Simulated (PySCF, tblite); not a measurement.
# C₈H₇Cl: diradical character, part 2 of 4

tblite 0.8.0 and PySCF 2.14.0. Atoms count from 0. Earlier steps stand in the parts before.

### Step 8. Diradical character: r2SCAN/def2-SVP, geometry of multiplicity 3

What the job is given:

```
{"job": {"kind": "bs", "xc": "r2SCAN", "basis": "def2-SVP", "rks": true, "grid": 2}, "charge": 0, "high_spin_multiplicity": 3}
C     -2.183695    -1.535495    -0.154437
C     -1.169195    -0.568892    -0.086312
C     -1.473447     0.827878    -0.126577
C     -0.462139     1.778239    -0.058576
C      0.873047     1.402080     0.050706
C      1.229641     0.022297     0.094825
C      2.561540    -0.419694     0.204258
Cl     3.897669     0.642908     0.298438
C      0.193997    -0.939960     0.024961
H     -3.231617    -1.241955    -0.240681
H     -1.948949    -2.601311    -0.123890
H     -2.517217     1.138719    -0.212258
H     -0.717260     2.840309    -0.091042
H      1.661719     2.153918     0.104054
H      2.819988    -1.478985     0.236347
H      0.450619    -2.002170     0.057462
```

Method: r2SCAN/def2-SVP high-spin, broken-symmetry and restricted single points, gas phase.

What it wrote:

```text
high-spin state, multiplicity 3
final grid: 139016 points
cycle   1  E = -768.6057196592  dE = -4.576e-02  |g| = 8.225e-02  |ddm| = 1.035e+00
cycle   2  E = -768.6061273201  dE = -4.077e-04  |g| = 1.048e-01  |ddm| = 2.888e-01
cycle   3  E = -768.6126894090  dE = -6.562e-03  |g| = 2.533e-02  |ddm| = 1.811e-01
cycle   4  E = -768.6132724902  dE = -5.831e-04  |g| = 2.025e-02  |ddm| = 6.535e-02
cycle   5  E = -768.6137405383  dE = -4.680e-04  |g| = 9.389e-03  |ddm| = 6.105e-02
cycle   6  E = -768.6138050216  dE = -6.448e-05  |g| = 3.034e-03  |ddm| = 1.819e-02
cycle   7  E = -768.6138118531  dE = -6.831e-06  |g| = 1.575e-03  |ddm| = 6.185e-03
cycle   8  E = -768.6138140512  dE = -2.198e-06  |g| = 6.493e-04  |ddm| = 3.403e-03
cycle   9  E = -768.6138143925  dE = -3.413e-07  |g| = 3.810e-04  |ddm| = 1.614e-03
cycle  10  E = -768.6138144919  dE = -9.937e-08  |g| = 1.692e-04  |ddm| = 7.876e-04
cycle  11  E = -768.6138145114  dE = -1.953e-08  |g| = 6.293e-05  |ddm| = 3.331e-04
cycle  12  E = -768.6138145130  dE = -1.608e-09  |g| = 3.689e-05  |ddm| = 1.351e-04
converged SCF energy = -768.6138145130

broken-symmetry state, M_S = 0, start: spins of the second site flipped
final grid: 139016 points
cycle   1  E = -768.6006114172  dE = -6.588e-03  |g| = 2.518e-02  |ddm| = 2.133e-01
cycle   2  E = -768.6002773505  dE =  3.341e-04  |g| = 4.182e-02  |ddm| = 1.079e-01
cycle   3  E = -768.6012457057  dE = -9.684e-04  |g| = 2.013e-02  |ddm| = 8.843e-02
cycle   4  E = -768.6014734482  dE = -2.277e-04  |g| = 1.237e-02  |ddm| = 4.343e-02
cycle   5  E = -768.6015730344  dE = -9.959e-05  |g| = 3.342e-03  |ddm| = 2.061e-02
cycle   6  E = -768.6015797115  dE = -6.677e-06  |g| = 1.331e-03  |ddm| = 5.917e-03
cycle   7  E = -768.6015806232  dE = -9.116e-07  |g| = 9.369e-04  |ddm| = 2.651e-03
cycle   8  E = -768.6015811583  dE = -5.351e-07  |g| = 4.446e-04  |ddm| = 1.721e-03
cycle   9  E = -768.6015813184  dE = -1.601e-07  |g| = 1.673e-04  |ddm| = 8.449e-04
cycle  10  E = -768.6015813573  dE = -3.888e-08  |g| = 1.349e-04  |ddm| = 5.515e-04
cycle  11  E = -768.6015813833  dE = -2.599e-08  |g| = 6.518e-05  |ddm| = 3.667e-04
cycle  12  E = -768.6015814003  dE = -1.697e-08  |g| = 5.645e-05  |ddm| = 4.709e-04
cycle  13  E = -768.6015814045  dE = -4.213e-09  |g| = 7.001e-05  |ddm| = 3.178e-04
converged SCF energy = -768.6015814045

<S^2> high spin = 2.1054, broken symmetry = 1.0172
E(HS) - E(BS) = -2684.86 cm-1
J_noodleman = 2684.86 cm-1
J_unprojected = 1342.43 cm-1
J_yamaguchi = 2467.45 cm-1

restricted closed-shell singlet
final grid: 139016 points
cycle   1  E = -767.4332020652  dE =  1.021e+00  |g| = 1.732e+00  |ddm| = 2.819e+00
cycle   2  E = -737.5356054346  dE =  2.990e+01  |g| = 7.224e+00  |ddm| = 4.042e+01
cycle   3  E = -767.3440026798  dE = -2.981e+01  |g| = 1.921e+00  |ddm| = 3.998e+01
cycle   4  E = -768.2520299466  dE = -9.080e-01  |g| = 8.066e-01  |ddm| = 2.481e+00
cycle   5  E = -768.4015773856  dE = -1.495e-01  |g| = 6.112e-01  |ddm| = 2.471e+00
cycle   6  E = -768.4158224443  dE = -1.425e-02  |g| = 6.429e-01  |ddm| = 2.239e+00
cycle   7  E = -768.4668500809  dE = -5.103e-02  |g| = 4.303e-01  |ddm| = 1.442e+00
cycle   8  E = -768.3764202959  dE =  9.043e-02  |g| = 6.211e-01  |ddm| = 2.186e+00
cycle   9  E = -768.4264404383  dE = -5.002e-02  |g| = 5.180e-01  |ddm| = 2.060e-01
cycle  10  E = -768.4178946849  dE =  8.546e-03  |g| = 5.335e-01  |ddm| = 1.034e-01
cycle  11  E = -768.4592541168  dE = -4.136e-02  |g| = 4.451e-01  |ddm| = 2.655e-01
cycle  12  E = -768.4321273973  dE =  2.713e-02  |g| = 5.160e-01  |ddm| = 2.178e+00
cycle  13  E = -768.4367556298  dE = -4.628e-03  |g| = 4.869e-01  |ddm| = 2.231e-01
cycle  14  E = -768.4430307680  dE = -6.275e-03  |g| = 4.806e-01  |ddm| = 1.435e-01
cycle  15  E = -768.4393355100  dE =  3.695e-03  |g| = 4.998e-01  |ddm| = 2.179e+00
cycle  16  E = -768.3860879925  dE =  5.325e-02  |g| = 6.290e-01  |ddm| = 2.196e+00
cycle  17  E = -768.4849280812  dE = -9.884e-02  |g| = 4.329e-01  |ddm| = 1.694e+00
cycle  18  E = -768.4244732745  dE =  6.045e-02  |g| = 5.373e-01  |ddm| = 1.861e+00
cycle  19  E = -768.5010020800  dE = -7.653e-02  |g| = 4.171e-01  |ddm| = 1.352e+00
cycle  20  E = -768.4522446363  dE =  4.876e-02  |g| = 4.609e-01  |ddm| = 1.516e+00
cycle  21  E = -768.4523393975  dE = -9.476e-05  |g| = 4.522e-01  |ddm| = 9.190e-02
cycle  22  E = -768.4527737978  dE = -4.344e-04  |g| = 4.446e-01  |ddm| = 8.255e-02
cycle  23  E = -768.4646544597  dE = -1.188e-02  |g| = 4.221e-01  |ddm| = 2.134e+00
cycle  24  E = -768.4537851941  dE =  1.087e-02  |g| = 4.548e-01  |ddm| = 5.022e-01
cycle  25  E = -768.5182897999  dE = -6.450e-02  |g| = 3.205e-01  |ddm| = 1.320e+00
cycle  26  E = -768.4640203677  dE =  5.427e-02  |g| = 4.955e-01  |ddm| = 2.177e+00
cycle  27  E = -768.4835380873  dE = -1.952e-02  |g| = 3.978e-01  |ddm| = 1.400e+00
cycle  28  E = -768.5027120846  dE = -1.917e-02  |g| = 3.713e-01  |ddm| = 1.429e+00
cycle  29  E = -768.4694493519  dE =  3.326e-02  |g| = 4.198e-01  |ddm| = 6.448e-01
cycle  30  E = -768.4586226489  dE =  1.083e-02  |g| = 4.300e-01  |ddm| = 4.570e-01
cycle  31  E = -768.4607296840  dE = -2.107e-03  |g| = 4.278e-01  |ddm| = 1.568e-01
cycle  32  E = -768.4706310492  dE = -9.901e-03  |g| = 4.164e-01  |ddm| = 3.237e-01
cycle  33  E = -768.4908357028  dE = -2.020e-02  |g| = 3.906e-01  |ddm| = 4.068e-01
cycle  34  E = -768.4681071041  dE =  2.273e-02  |g| = 5.107e-01  |ddm| = 2.173e+00
cycle  35  E = -768.5145500364  dE = -4.644e-02  |g| = 3.432e-01  |ddm| = 3.002e-01
SCF not converged, last energy = -768.5145500364
restart with level shift 0.3
final grid: 139016 points
cycle   1  E = -768.4017449082  dE =  5.206e-02  |g| = 7.546e-01  |ddm| = 1.514e+00
cycle   2  E = -768.3126038468  dE =  8.914e-02  |g| = 9.195e-01  |ddm| = 1.743e+00
cycle   3  E = -768.4931634605  dE = -1.806e-01  |g| = 3.956e-01  |ddm| = 5.669e-01
cycle   4  E = -768.5392497630  dE = -4.609e-02  |g| = 1.489e-01  |ddm| = 3.387e-01
cycle   5  E = -768.5489480725  dE = -9.698e-03  |g| = 4.701e-02  |ddm| = 1.585e-01
cycle   6  E = -768.5510603057  dE = -2.112e-03  |g| = 2.293e-02  |ddm| = 9.207e-02
cycle   7  E = -768.5520487840  dE = -9.885e-04  |g| = 1.827e-02  |ddm| = 7.396e-02
cycle   8  E = -768.5527893632  dE = -7.406e-04  |g| = 1.561e-02  |ddm| = 6.033e-02
cycle   9  E = -768.5533218438  dE = -5.325e-04  |g| = 1.737e-02  |ddm| = 5.396e-02
cycle  10  E = -768.5538570523  dE = -5.352e-04  |g| = 1.475e-02  |ddm| = 4.607e-02
...
cycle  60  E = -768.5568924252  dE = -4.425e-06  |g| = 4.262e-03  |ddm| = 5.606e-03
cycle  61  E = -768.5568967198  dE = -4.295e-06  |g| = 4.547e-03  |ddm| = 4.389e-03
cycle  62  E = -768.5569022286  dE = -5.509e-06  |g| = 4.133e-03  |ddm| = 3.914e-03
cycle  63  E = -768.5569004203  dE =  1.808e-06  |g| = 5.543e-03  |ddm| = 4.273e-03
cycle  64  E = -768.5568763690  dE =  2.405e-05  |g| = 1.014e-02  |ddm| = 6.626e-03
cycle  65  E = -768.5568738409  dE =  2.528e-06  |g| = 1.032e-02  |ddm| = 1.987e-03
cycle  66  E = -768.5568828746  dE = -9.034e-06  |g| = 9.102e-03  |ddm| = 2.468e-03
cycle  67  E = -768.5569076587  dE = -2.478e-05  |g| = 4.622e-03  |ddm| = 6.320e-03
cycle  68  E = -768.5569204280  dE = -1.277e-05  |g| = 1.574e-03  |ddm| = 6.706e-03
cycle  69  E = -768.5569239807  dE = -3.553e-06  |g| = 1.148e-03  |ddm| = 4.492e-03
cycle  70  E = -768.5569260263  dE = -2.046e-06  |g| = 1.344e-03  |ddm| = 3.791e-03
SCF not converged, last energy = -768.5569260263
```

It took 7.8 min on 1 thread of Arm Neoverse N1, shared host; peak memory 0.6 GiB.

The closed-shell SCF did not converge, so its energy is left aside; the high-spin and broken-symmetry states did.

In short:

| quantity | value |
| --- | --- |
| J (Yamaguchi) | 2467 cm⁻¹ |
| low less high spin, projected | 14.9 kcal/mol |

### Step 9. Diradical character: CASSCF and SC-NEVPT2/def2-SVP, X2C (6,6), geometry of multiplicity 3

Settings changed since step 8:

```diff
@@ -1,2 +1,2 @@
-{"job": {"kind": "bs", "xc": "r2SCAN", "basis": "def2-SVP", "rks": true, "grid": 2}, "charge": 0, "high_spin_multiplicity": 3}
+{"job": {"kind": "cas", "basis": "def2-SVP", "active": "natural", "max": 6, "thr": 0.006, "orbitals": "average", "x2c": true}, "charge": 0, "high_spin_multiplicity": 3}
 C     -2.183695    -1.535495    -0.154437
```

With the program's defaults for keys left out, this is: CASSCF and SC-NEVPT2/def2-SVP spin states, scalar X2C, gas phase.

What it wrote:

```text
start orbitals: natural orbitals of the high-spin HF determinant (converged)
active space: 6 electrons in 6 orbitals, 33 closed; orbitals optimised for multiplicities 3 1
macro   0  E = -767.4653952843  dE =  0.000e+00  |g| = 9.795e-02
macro   1  E = -767.4690186011  dE = -3.623e-03  |g| = 3.822e-02
macro   2  E = -767.4699470346  dE = -9.284e-04  |g| = 1.552e-02
macro   3  E = -767.4701526668  dE = -2.056e-04  |g| = 1.195e-02
macro   4  E = -767.4716164755  dE = -1.464e-03  |g| = 1.079e-01
macro   5  E = -767.4724261978  dE = -8.097e-04  |g| = 6.375e-02
macro   6  E = -767.4737544585  dE = -1.328e-03  |g| = 4.600e-02
macro   7  E = -767.4741626914  dE = -4.082e-04  |g| = 1.890e-02
macro   8  E = -767.4742240356  dE = -6.134e-05  |g| = 9.931e-03
macro   9  E = -767.4742369291  dE = -1.289e-05  |g| = 4.406e-03
macro  10  E = -767.4742395355  dE = -2.606e-06  |g| = 2.210e-03
macro  11  E = -767.4742410126  dE = -1.477e-06  |g| = 2.132e-03
macro  12  E = -767.4742422086  dE = -1.196e-06  |g| = 2.233e-03
macro  13  E = -767.4742470703  dE = -4.862e-06  |g| = 3.744e-03
macro  14  E = -767.4742500501  dE = -2.980e-06  |g| = 3.610e-03
macro  15  E = -767.4742519593  dE = -1.909e-06  |g| = 1.066e-03
macro  16  E = -767.4742523704  dE = -4.111e-07  |g| = 5.468e-04
macro  17  E = -767.4742525326  dE = -1.622e-07  |g| = 4.006e-04
macro  18  E = -767.4742526973  dE = -1.647e-07  |g| = 4.295e-04
macro  19  E = -767.4742529530  dE = -2.557e-07  |g| = 6.965e-04
macro  20  E = -767.4742533013  dE = -3.484e-07  |g| = 8.788e-04
macro  21  E = -767.4742535770  dE = -2.756e-07  |g| = 6.466e-04
macro  22  E = -767.4742536827  dE = -1.057e-07  |g| = 2.302e-04
macro  23  E = -767.4742537009  dE = -1.819e-08  |g| = 5.386e-05
CASSCF converged, mean energy = -767.4742537009
2S+1 = 3  root 0  E(CAS) = -767.48460379  E(NEVPT2) = -768.59628120  occupations 1.925 1.917 1.001 1.000 0.084 0.073
2S+1 = 3  root 1  E(CAS) = -767.34533873  E(NEVPT2) = -768.46111358  occupations 1.732 1.502 1.140 1.062 0.360 0.204
2S+1 = 1  root 0  E(CAS) = -767.46390361  E(NEVPT2) = -768.57767751  occupations 1.934 1.929 1.010 0.996 0.067 0.065
2S+1 = 1  root 1  E(CAS) = -767.42383865  E(NEVPT2) = -768.55014422  occupations 1.919 1.905 1.042 0.966 0.092 0.076
2S+1 = 1  root 2  E(CAS) = -767.34429502  E(NEVPT2) = -768.46032004  occupations 1.715 1.563 1.116 1.047 0.337 0.222
D(spin-spin) = 0.0119 cm-1, E/D = 0.170
D(spin-orbit) = 0.0000 cm-1, D(total) = 0.0119 cm-1, E/D = 0.170
```

Run time: 39 s. Hardware: 1 thread of Arm Neoverse N1, shared host; peak memory 0.6 GiB.

In short:

| quantity | value |
| --- | --- |
| J (CASSCF) | 2272 cm⁻¹ |
| J (NEVPT2) | 2042 cm⁻¹ |
| low less high spin (NEVPT2) | 11.7 kcal/mol |
| diradical index y0 | 1.00 |
| zero-field D | 0.012 cm⁻¹ |

### Step 10. Diradical character: r2SCAN/def2-SVP, X2C in methanol, geometry of multiplicity 3

Settings changed since step 9:

```diff
@@ -1,2 +1,2 @@
-{"job": {"kind": "cas", "basis": "def2-SVP", "active": "natural", "max": 6, "thr": 0.006, "orbitals": "average", "x2c": true}, "charge": 0, "high_spin_multiplicity": 3}
+{"job": {"kind": "bs", "xc": "r2SCAN", "basis": "def2-SVP", "rks": true, "grid": 2, "x2c": true, "solvent": "methanol"}, "charge": 0, "high_spin_multiplicity": 3}
 C     -2.183695    -1.535495    -0.154437
```

Method: r2SCAN/def2-SVP high-spin, broken-symmetry and restricted single points, scalar X2C, IEF-PCM methanol.

What it wrote:

```text
high-spin state, multiplicity 3
coarse grid: 65064 points
cycle   1  E = -769.9170977208  dE =  9.952e-01  |g| = 2.740e-01  |ddm| = 3.529e+00
cycle   2  E = -769.8976389210  dE =  1.946e-02  |g| = 3.466e-01  |ddm| = 8.313e-01
cycle   3  E = -769.9667198352  dE = -6.908e-02  |g| = 9.321e-02  |ddm| = 5.087e-01
cycle   4  E = -769.9716318537  dE = -4.912e-03  |g| = 3.574e-02  |ddm| = 1.394e-01
cycle   5  E = -769.9727359432  dE = -1.104e-03  |g| = 1.719e-02  |ddm| = 7.070e-02
cycle   6  E = -769.9730472582  dE = -3.113e-04  |g| = 8.581e-03  |ddm| = 4.109e-02
cycle   7  E = -769.9731208627  dE = -7.360e-05  |g| = 5.489e-03  |ddm| = 2.167e-02
cycle   8  E = -769.9731478961  dE = -2.703e-05  |g| = 1.986e-03  |ddm| = 1.208e-02
cycle   9  E = -769.9731519818  dE = -4.086e-06  |g| = 1.085e-03  |ddm| = 4.712e-03
final grid: 139016 points
cycle  10  E = -769.9767749810  dE = -2.961e-06  |g| = 1.725e-03  |ddm| = 6.122e-03
cycle  11  E = -769.9767730984  dE =  1.883e-06  |g| = 2.570e-03  |ddm| = 4.587e-03
cycle  12  E = -769.9767767044  dE = -3.606e-06  |g| = 4.233e-04  |ddm| = 3.013e-03
cycle  13  E = -769.9767768047  dE = -1.003e-07  |g| = 1.794e-04  |ddm| = 6.506e-04
cycle  14  E = -769.9767768286  dE = -2.391e-08  |g| = 1.079e-04  |ddm| = 3.636e-04
cycle  15  E = -769.9767768362  dE = -7.566e-09  |g| = 2.376e-05  |ddm| = 1.687e-04
converged SCF energy = -769.9767768362

broken-symmetry state, M_S = 0, start: spins of the second site flipped
final grid: 139016 points
cycle   1  E = -769.9637113755  dE = -6.639e-03  |g| = 2.520e-02  |ddm| = 2.178e-01
cycle   2  E = -769.9636640444  dE =  4.733e-05  |g| = 3.751e-02  |ddm| = 9.864e-02
cycle   3  E = -769.9644569159  dE = -7.929e-04  |g| = 1.583e-02  |ddm| = 7.382e-02
cycle   4  E = -769.9646021372  dE = -1.452e-04  |g| = 1.054e-02  |ddm| = 3.525e-02
cycle   5  E = -769.9646729711  dE = -7.083e-05  |g| = 2.419e-03  |ddm| = 1.635e-02
cycle   6  E = -769.9646765540  dE = -3.583e-06  |g| = 1.090e-03  |ddm| = 4.248e-03
cycle   7  E = -769.9646774365  dE = -8.824e-07  |g| = 6.027e-04  |ddm| = 2.307e-03
cycle   8  E = -769.9646777339  dE = -2.974e-07  |g| = 2.944e-04  |ddm| = 1.411e-03
cycle   9  E = -769.9646778240  dE = -9.010e-08  |g| = 1.374e-04  |ddm| = 7.151e-04
cycle  10  E = -769.9646778689  dE = -4.493e-08  |g| = 9.056e-05  |ddm| = 6.651e-04
cycle  11  E = -769.9646778878  dE = -1.891e-08  |g| = 6.327e-05  |ddm| = 4.188e-04
cycle  12  E = -769.9646779032  dE = -1.541e-08  |g| = 3.700e-05  |ddm| = 5.632e-04
cycle  13  E = -769.9646779062  dE = -3.019e-09  |g| = 2.700e-05  |ddm| = 2.531e-04
converged SCF energy = -769.9646779062

<S^2> high spin = 2.1033, broken symmetry = 1.0166
E(HS) - E(BS) = -2655.41 cm-1
J_noodleman = 2655.41 cm-1
J_unprojected = 1327.70 cm-1
J_yamaguchi = 2443.71 cm-1

restricted closed-shell singlet
final grid: 139016 points
cycle   1  E = -769.2835135154  dE =  5.716e-01  |g| = 1.369e+00  |ddm| = 2.395e+00
cycle   2  E = -766.9846823813  dE =  2.299e+00  |g| = 3.030e+00  |ddm| = 4.770e+00
cycle   3  E = -769.7134650011  dE = -2.729e+00  |g| = 7.833e-01  |ddm| = 3.540e+00
cycle   4  E = -769.7891888089  dE = -7.572e-02  |g| = 6.352e-01  |ddm| = 2.226e+00
cycle   5  E = -769.8539017057  dE = -6.471e-02  |g| = 4.807e-01  |ddm| = 2.028e+00
cycle   6  E = -769.8876067387  dE = -3.371e-02  |g| = 3.297e-01  |ddm| = 2.176e+00
cycle   7  E = -769.8974436720  dE = -9.837e-03  |g| = 2.931e-01  |ddm| = 2.162e+00
cycle   8  E = -769.8714693351  dE =  2.597e-02  |g| = 3.513e-01  |ddm| = 2.030e+00
cycle   9  E = -769.8741792961  dE = -2.710e-03  |g| = 3.473e-01  |ddm| = 1.752e+00
cycle  10  E = -769.8539914761  dE =  2.019e-02  |g| = 3.938e-01  |ddm| = 2.116e+00
cycle  11  E = -769.8545595069  dE = -5.680e-04  |g| = 3.916e-01  |ddm| = 1.862e-02
cycle  12  E = -769.8588967158  dE = -4.337e-03  |g| = 3.762e-01  |ddm| = 2.389e-01
cycle  13  E = -769.8592717155  dE = -3.750e-04  |g| = 3.758e-01  |ddm| = 5.882e-02
cycle  14  E = -769.8619006281  dE = -2.629e-03  |g| = 3.790e-01  |ddm| = 2.158e+00
cycle  15  E = -769.8643465394  dE = -2.446e-03  |g| = 3.708e-01  |ddm| = 2.599e-01
cycle  16  E = -769.8545662373  dE =  9.780e-03  |g| = 4.167e-01  |ddm| = 2.057e+00
cycle  17  E = -769.8794840955  dE = -2.492e-02  |g| = 3.284e-01  |ddm| = 2.905e-01
cycle  18  E = -769.8341483088  dE =  4.534e-02  |g| = 4.748e-01  |ddm| = 2.098e+00
cycle  19  E = -769.8418790916  dE = -7.731e-03  |g| = 4.499e-01  |ddm| = 6.908e-02
cycle  20  E = -769.8500687550  dE = -8.190e-03  |g| = 4.194e-01  |ddm| = 6.962e-02
cycle  21  E = -769.8706499448  dE = -2.058e-02  |g| = 3.744e-01  |ddm| = 6.496e-01
cycle  22  E = -769.8378710864  dE =  3.278e-02  |g| = 4.557e-01  |ddm| = 1.821e+00
cycle  23  E = -769.8455316936  dE = -7.661e-03  |g| = 4.243e-01  |ddm| = 4.997e-01
cycle  24  E = -769.8674880217  dE = -2.196e-02  |g| = 3.566e-01  |ddm| = 2.148e+00
cycle  25  E = -769.8486077915  dE =  1.888e-02  |g| = 4.142e-01  |ddm| = 2.178e+00
cycle  26  E = -769.8213944251  dE =  2.721e-02  |g| = 4.924e-01  |ddm| = 5.109e-01
cycle  27  E = -769.8511606645  dE = -2.977e-02  |g| = 4.161e-01  |ddm| = 3.621e-01
cycle  28  E = -769.8979086323  dE = -4.675e-02  |g| = 2.875e-01  |ddm| = 1.336e+00
cycle  29  E = -769.8653584421  dE =  3.255e-02  |g| = 3.670e-01  |ddm| = 1.436e+00
cycle  30  E = -769.8652803599  dE =  7.808e-05  |g| = 3.762e-01  |ddm| = 3.228e-01
cycle  31  E = -769.8631545651  dE =  2.126e-03  |g| = 3.764e-01  |ddm| = 2.686e-01
cycle  32  E = -769.8631173673  dE =  3.720e-05  |g| = 3.782e-01  |ddm| = 5.846e-02
cycle  33  E = -769.8626844052  dE =  4.330e-04  |g| = 3.808e-01  |ddm| = 3.061e-02
cycle  34  E = -769.8446122150  dE =  1.807e-02  |g| = 4.468e-01  |ddm| = 2.030e+00
cycle  35  E = -769.8561397036  dE = -1.153e-02  |g| = 3.891e-01  |ddm| = 3.532e-01
SCF not converged, last energy = -769.8561397036
restart with level shift 0.3
final grid: 139016 points
cycle   1  E = -769.8750373899  dE = -1.988e-02  |g| = 3.979e-01  |ddm| = 8.724e-01
cycle   2  E = -769.8836845285  dE = -8.647e-03  |g| = 3.399e-01  |ddm| = 7.160e-01
cycle   3  E = -769.9116046180  dE = -2.792e-02  |g| = 9.930e-02  |ddm| = 2.417e-01
cycle   4  E = -769.9152917620  dE = -3.687e-03  |g| = 2.225e-02  |ddm| = 1.018e-01
cycle   5  E = -769.9160104541  dE = -7.187e-04  |g| = 1.420e-02  |ddm| = 5.550e-02
cycle   6  E = -769.9165572281  dE = -5.468e-04  |g| = 1.389e-02  |ddm| = 5.033e-02
cycle   7  E = -769.9170214785  dE = -4.643e-04  |g| = 1.189e-02  |ddm| = 4.663e-02
cycle   8  E = -769.9174640698  dE = -4.426e-04  |g| = 1.199e-02  |ddm| = 4.428e-02
cycle   9  E = -769.9178028549  dE = -3.388e-04  |g| = 1.434e-02  |ddm| = 4.360e-02
cycle  10  E = -769.9181448577  dE = -3.420e-04  |g| = 1.474e-02  |ddm| = 3.665e-02
...
cycle  60  E = -769.9218594205  dE = -6.595e-07  |g| = 6.344e-03  |ddm| = 6.096e-03
cycle  61  E = -769.9218488430  dE =  1.058e-05  |g| = 9.462e-03  |ddm| = 5.486e-03
cycle  62  E = -769.9218603902  dE = -1.155e-05  |g| = 8.135e-03  |ddm| = 3.844e-03
cycle  63  E = -769.9218443394  dE =  1.605e-05  |g| = 1.129e-02  |ddm| = 4.581e-03
cycle  64  E = -769.9218915273  dE = -4.719e-05  |g| = 2.501e-03  |ddm| = 1.239e-02
cycle  65  E = -769.9219009739  dE = -9.447e-06  |g| = 3.359e-03  |ddm| = 8.185e-03
cycle  66  E = -769.9219076172  dE = -6.643e-06  |g| = 2.273e-03  |ddm| = 7.750e-03
cycle  67  E = -769.9219078473  dE = -2.301e-07  |g| = 4.054e-03  |ddm| = 4.958e-03
cycle  68  E = -769.9219123656  dE = -4.518e-06  |g| = 3.614e-03  |ddm| = 3.542e-03
cycle  69  E = -769.9219053412  dE =  7.024e-06  |g| = 6.511e-03  |ddm| = 4.369e-03
cycle  70  E = -769.9219131173  dE = -7.776e-06  |g| = 4.844e-03  |ddm| = 3.102e-03
SCF not converged, last energy = -769.9219131173
```

Run time: 5.3 min. Hardware: 1 thread of Arm Neoverse N1, shared host; peak memory 0.95 GiB.

The closed-shell SCF did not converge, so its energy is left aside; the high-spin and broken-symmetry states did.

In short:

| quantity | value |
| --- | --- |
| J (Yamaguchi) | 2444 cm⁻¹ |
| low less high spin, projected | 14.7 kcal/mol |

(Continued in part 3 of 4.)
